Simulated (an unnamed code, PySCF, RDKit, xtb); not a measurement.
**Solving CH2FOSi, step by step**

Task: start from the formula CH2FOSi (odd number of electrons), draw up candidate structures, narrow them down in stages, and characterise the one that lies lowest at 298.15 K.

Plan: many cheap relaxations first (GFN2-xTB), then density-functional screening, relaxation at B3LYP/6-31G*, vibrations and a final energy. The numbers are computed, not measured.

3 further runs of the same task are left out: 3 set aside as unsound or not needed.

## 1. Drawing up candidates

All bonding patterns within simple valence rules are listed by program: one Lewis structure each, at most two rings and one unusual centre or charged pair. O–O, O–halogen and N–halogen bonds and N–N–N chains are not drawn. That gives 31 candidates.

c074 O=[C][SiH2]F; c107 [CH]O[SiH]F; c119 [OH2+]/[Si-]=[C]\F; c125 O=C[SiH]F; c190 F[C]1[OH+][SiH-]1; c207 O/[Si]=C\F; c375 O=[Si]CF; c394 F[Si]1CO1; c411 [CH2]O[Si]F; c418 O=C(F)[SiH2]; c424 O/[SiH]=[C]\F; c442 [O][C@H](F)[SiH]; c461 [CH+]=[Si@H-]([O])F; c492 F[C]O[SiH2]; c524 OC(F)=[SiH]; c547 O/[C]=[SiH]/F; c548 [OH2+]/[Si-]=[C]/F; c555 [O]C[Si]F; c593 F[Si@@H]1[CH]O1; c626 O=[SiH][CH]F; c647 O/C=[Si]\F; c717 [CH]=[Si](O)F; c745 F[C]1O[SiH2]1; c784 [CH2][Si](=O)F; c791 F[C@@H]1O[SiH]1; c830 O/[SiH]=[C]/F; c847 O/C=[Si]/F; c856 O/[Si]=C/F; c897 O/[C]=[SiH]\F; c923 F[CH]O[SiH]; c926 F[Si-]1[CH][OH+]1.

Candidates are built by distance geometry, with a force field where one applies, in up to four conformers (letters a to d). 6 starts with atoms placed at random are added, to find patterns that the rules miss.

**Question.** With final energies at CCSD(T)/def2-SVP + MP2/def2-TZVPP - MP2/def2-SVP, which structure will this search put lowest in free energy, and by what margin?

| quantity | value |
| --- | --- |
| lowest structure found | [CH2][Si](=O)F, doublet, Cs |
| next finalist | [CH2]O[Si]F, doublet, 10.8 kcal/mol higher in G |
| share at equilibrium, among the finalists | 100.0 % |
| harmonic wavenumbers, lowest and highest (B3LYP/6-31G*) | 235 and 3276 cm⁻¹ |
| rotational constants, same geometry | 0.259, 0.2328, 0.1226 cm⁻¹ |
| dipole moment (PBE0/def2-TZVPD) | 4.38 D |
| HOMO energy (highest over α and β) (PBE0/def2-TZVPD) | -8.54 eV |
| LUMO energy (lowest over α and β) (PBE0/def2-TZVPD) | -4.22 eV |
| lowest excitation (TD-PBE0/def2-SVPD) | 2.72 eV (f = 0.000) |
| strongest of the states computed, same level | 3.35 eV (f = 0.028) |
| vertical ionisation energy (to the singlet cation) | 11.03 eV |
| vertical electron affinity | 2.26 eV |
| vertical quartet less doublet | +5.26 eV |

`[CH2][Si](=O)F` comes out lowest. Among the finalists first place is clear (10.8 kcal/mol); structures outside the list aren't covered. GFN2-xTB, r2SCAN-D4/def2-SVP, B3LYP/6-31G*, HF/def2-SVP and MP2/def2-SVP already put its bonding pattern lowest among the structures in one piece; HF/STO-3G favours the doublet [CH2]O[Si]F. The stability test raises a flag; for an open shell a flag towards a general spinor solution can be the free rotation of the spin. Lowest found is not proven lowest: the search is finite, and each finalist counts with one conformer. Patterns outside the rules of the enumeration were met only by chance.

Hardware: one thread of Arm Neoverse V1. One program was a development build of the unnamed code.
